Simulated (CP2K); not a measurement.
# BCl3F− (SMILES F[B-](Cl)(Cl)Cl): PM6

What is the vertical electron affinity of BCl3F− at PM6? 

Program for the calculation: CP2K 2026.2.

2 further runs of the same task are left out: 2 set aside as unsound or not needed.

### 1 The system as given

BCl3F− has 5 atoms, charge -1, and is taken as a singlet. SMILES: `F[B-](Cl)(Cl)Cl`. The shape is that of a GFN2-xTB optimisation.

Bond lengths: F1–B2 1.365 Å, B2–Cl3 1.861 Å, B2–Cl4 1.856 Å, B2–Cl5 1.860 Å. Angles: F1–B2–Cl3 109.3°, F1–B2–Cl4 109.5°, F1–B2–Cl5 109.5°, Cl3–B2–Cl4 109.5°, Cl3–B2–Cl5 109.4°, Cl4–B2–Cl5 109.7°.

### 2 Energy and gradient at PM6

molecule.xyz reads:

```xyz
5

F      0.869080    -0.917170     0.738550
B      0.058880    -0.062460     0.047650
Cl    -1.256120     0.596740     1.187520
Cl    -0.741290    -0.969790    -1.360090
Cl     1.069450     1.352680    -0.613630
```

mol.inp reads:

```
&GLOBAL
  PROJECT mol
  RUN_TYPE ENERGY_FORCE
  PRINT_LEVEL MEDIUM
&END GLOBAL

&FORCE_EVAL
  METHOD Quickstep
  &DFT
    CHARGE -1
    # Quickstep
    &QS
      METHOD PM6
      EPS_DEFAULT 1.0E-10
      &SE
        &COULOMB
          CUTOFF [angstrom] 50
          RC_RANGE [angstrom] 0
        &END COULOMB
        &EXCHANGE
          CUTOFF [angstrom] 50
          RC_RANGE [angstrom] 0
        &END EXCHANGE
      &END SE
    &END QS
    &POISSON
      PERIODIC NONE
      POISSON_SOLVER ANALYTIC
    &END POISSON
    &SCF
      SCF_GUESS ATOMIC
      EPS_SCF 1.0E-07
      MAX_SCF 50
      &OT
        MINIMIZER DIIS
        PRECONDITIONER FULL_ALL
      &END OT
      &OUTER_SCF
        EPS_SCF 1.0E-07
        MAX_SCF 8
      &END OUTER_SCF
    &END SCF
    &PRINT
      &MOMENTS
        PERIODIC F
        REFERENCE COM
        MAX_MOMENT 1
      &END MOMENTS
      &MO_CUBES
        NLUMO 1
        NHOMO -1
        WRITE_CUBE F
      &END MO_CUBES
      &HIRSHFELD OFF
      &END HIRSHFELD
    &END PRINT
  &END DFT
  # structure
  &SUBSYS
    &CELL
      ABC 18.3 18.3 18.5
      PERIODIC NONE
    &END CELL
    &TOPOLOGY
      COORD_FILE_NAME molecule.xyz
      COORD_FILE_FORMAT XYZ
      &CENTER_COORDINATES
      &END CENTER_COORDINATES
    &END TOPOLOGY
  &END SUBSYS
  &PRINT
    &FORCES ON
    &END FORCES
  &END PRINT
&END FORCE_EVAL
```

The run is started by

```bash
$ OMP_NUM_THREADS=1 cp2k.psmp -i mol.inp > mol.out 2>&1
```

What it wrote:

```text
CP2K| version string:                                       CP2K version 2026.2
[...]
 GLOBAL| Method name                                                        CP2K
[...]
 GLOBAL| Run type                                                   ENERGY_FORCE
[...]
                             - Atoms:                                          5
[...]
                             - Spherical basis functions:                     35
[...]
 Number of electrons:                                                         32
[...]
     1 OT DIIS     0.15E+00    0.0     0.15560671       -45.3501753168 -4.54E+01
[...]
     6 OT DIIS     0.15E+00    0.0     0.00000004       -47.7132378074 -3.99E-12
  *** SCF run converged in     6 steps ***
  Core-core repulsion energy [eV]:                           1910.79193639203163
  Core Hamiltonian energy [eV]:                             -2142.69093082467134
  Two-electron integral energy [eV]:                        -2132.88846916871944
  Electronic energy [eV]:                                   -3209.13516540903083
  Total energy [eV]:                                        -1298.34322901699943
  Atomic reference energy [eV]:                              1286.89742819013327
  Heat of formation [kcal/mol]:                              -263.94645835476786
[...]
 SE_DIPOLE| Moment [Debye]          0.00635348       0.01446597       0.03318292
 SE_DIPOLE| Derivative [a.u.]       0.00000000       0.00000000       0.00000000
 *** WARNING in qs_scf_post_se.F:140 :: Printing of MO cube files not ***
 *** implemented for Semi-Empirical method.                           ***
 ENERGY| Total FORCE_EVAL ( QS ) energy [hartree]            -47.713237807425337
 FORCES| Atomic forces [hartree/bohr]
 FORCES|   Atom     x               y               z               |f|
 FORCES|      1  4.27912530E-03 -4.16326427E-03  3.43261430E-03   6.88669178E-03
 FORCES|      2  4.04202015E-04  3.01023158E-04  1.10679445E-03   1.21613657E-03
 FORCES|      3  2.03263106E-04  1.07517025E-03 -3.67222130E-03   3.83177717E-03
 FORCES|      4 -1.10904892E-03  3.25416730E-03 -2.83670195E-04   3.44964681E-03
 FORCES|      5 -3.77754149E-03 -4.67096434E-04 -5.83517246E-04   3.85077800E-03
 FORCES| Sum    -2.22044605E-16  8.60422844E-16 -2.22044605E-16
 FORCES| Total atomic force                                       9.15933995E-16
[...]
```

It took 1.6 s on 1 thread of AMD EPYC 7R43 (Zen 3), shared host; peak memory 0.18 GiB.

### 3 Doublet [BCl3F]2−, same level

molecule.xyz is that of step 2.

job.inp reads:

```
&GLOBAL
  PROJECT job
  RUN_TYPE ENERGY_FORCE
  PRINT_LEVEL MEDIUM
&END GLOBAL

&FORCE_EVAL
  METHOD Quickstep
  &DFT
    CHARGE -2
    MULTIPLICITY 2
    UNRESTRICTED_KOHN_SHAM T
    &QS
      METHOD PM6
      EPS_DEFAULT 1.0E-10
      &SE
        &COULOMB
          CUTOFF [angstrom] 50
          RC_RANGE [angstrom] 0
        &END COULOMB
        &EXCHANGE
          CUTOFF [angstrom] 50
          RC_RANGE [angstrom] 0
        &END EXCHANGE
      &END SE
    &END QS
    &POISSON
      PERIODIC NONE
      POISSON_SOLVER ANALYTIC
    &END POISSON
    &SCF
      SCF_GUESS ATOMIC
      EPS_SCF 1.0E-07
      MAX_SCF 30
      &OT
        MINIMIZER DIIS
        PRECONDITIONER FULL_ALL
      &END OT
      &OUTER_SCF
        EPS_SCF 1.0E-07
        MAX_SCF 8
      &END OUTER_SCF
    &END SCF
    &PRINT
      &MOMENTS
        PERIODIC F
        REFERENCE COM
        MAX_MOMENT 1
      &END MOMENTS
      &MO_CUBES
        NLUMO 5
        NHOMO -1
        WRITE_CUBE F
      &END MO_CUBES
      &HIRSHFELD OFF
      &END HIRSHFELD
    &END PRINT
  &END DFT
  &SUBSYS
    &CELL
      ABC 18.3 18.3 18.5
      PERIODIC NONE
    &END CELL
    &TOPOLOGY
      COORD_FILE_NAME molecule.xyz
      COORD_FILE_FORMAT XYZ
      &CENTER_COORDINATES
      &END CENTER_COORDINATES
    &END TOPOLOGY
  &END SUBSYS
  &PRINT
    &FORCES ON
    &END FORCES
  &END PRINT
&END FORCE_EVAL
```

The run is started by

```bash
$ OMP_NUM_THREADS=1 cp2k.psmp job.inp > job.out
```

What it wrote:

```text
CP2K| version string:                                       CP2K version 2026.2
[...]
 GLOBAL| Method name                                                        CP2K
[...]
 GLOBAL| Run type                                                   ENERGY_FORCE
[...]
                             - Atoms:                                          5
[...]
                             - Spherical basis functions:                     35
[...]
 Number of electrons:                                                         17
[...]
     1 OT DIIS     0.15E+00    0.0     0.07734665       -45.0859720728 -4.51E+01
[...]
     8 OT DIIS     0.15E+00    0.0     0.00000004       -47.5662260490 -3.03E-11
  *** SCF run converged in     8 steps ***
  Core-core repulsion energy [eV]:                           1910.79193639203163
  Core Hamiltonian energy [eV]:                             -2184.90604624381467
  Two-electron integral energy [eV]:                        -2040.45745155297232
  Electronic energy [eV]:                                   -3205.13477202030072
  Total energy [eV]:                                        -1294.34283562826931
  Atomic reference energy [eV]:                              1286.89742819013327
  Heat of formation [kcal/mol]:                              -171.69518795849319
[...]
 SE_DIPOLE| Moment [Debye]         -0.29040644       0.33238922      -0.23843001
 SE_DIPOLE| Derivative [a.u.]       0.00000000       0.00000000       0.00000000
 *** WARNING in qs_scf_post_se.F:140 :: Printing of MO cube files not ***
 *** implemented for Semi-Empirical method.                           ***
 ENERGY| Total FORCE_EVAL ( QS ) energy [hartree]            -47.566226049045063
 FORCES| Atomic forces [hartree/bohr]
 FORCES|   Atom     x               y               z               |f|
 FORCES|      1  1.66271222E-02 -1.72590440E-02  1.40198410E-02   2.77649371E-02
 FORCES|      2  1.67627571E-03 -9.92839130E-04  1.96574939E-03   2.76763445E-03
 FORCES|      3 -2.37838896E-02  1.13932315E-02  2.22852412E-02   3.45269620E-02
 FORCES|      4 -1.45685157E-02 -1.86305768E-02 -2.66462277E-02   3.56280998E-02
 FORCES|      5  2.00490075E-02  2.54892285E-02 -1.16246039E-02   3.44498895E-02
 FORCES| Sum    -5.55111512E-16  1.55431223E-15  4.44089210E-16
 FORCES| Total atomic force                                       1.70916662E-15
[...]
```

Wall time 1.8 s (1 thread of AMD EPYC 7R43 (Zen 3), shared host); peak memory 0.18 GiB.

### 4 Outcome

Level: PM6.

| quantity | value |
| --- | --- |
| singlet BCl3F−: total energy | -47.71324 Eh |
| singlet BCl3F−: heat of formation | -263.9 kcal/mol |
| singlet BCl3F−: largest force on an atom | 0.354 eV/Å |
| doublet [BCl3F]2−: total energy | -47.56623 Eh |
| doublet [BCl3F]2−: heat of formation at this unrelaxed shape | -171.7 kcal/mol |
| doublet [BCl3F]2−: largest force on an atom | 1.832 eV/Å |
| vertical electron affinity (to the doublet dianion) | -4.000 eV |

In words: The dianion lies 4.00 eV (92 kcal/mol) above the anion: the electron isn't bound at this level. The largest force (singlet BCl3F−) is 0.35 eV/Å: the shape isn't a stationary point for this species at this level.
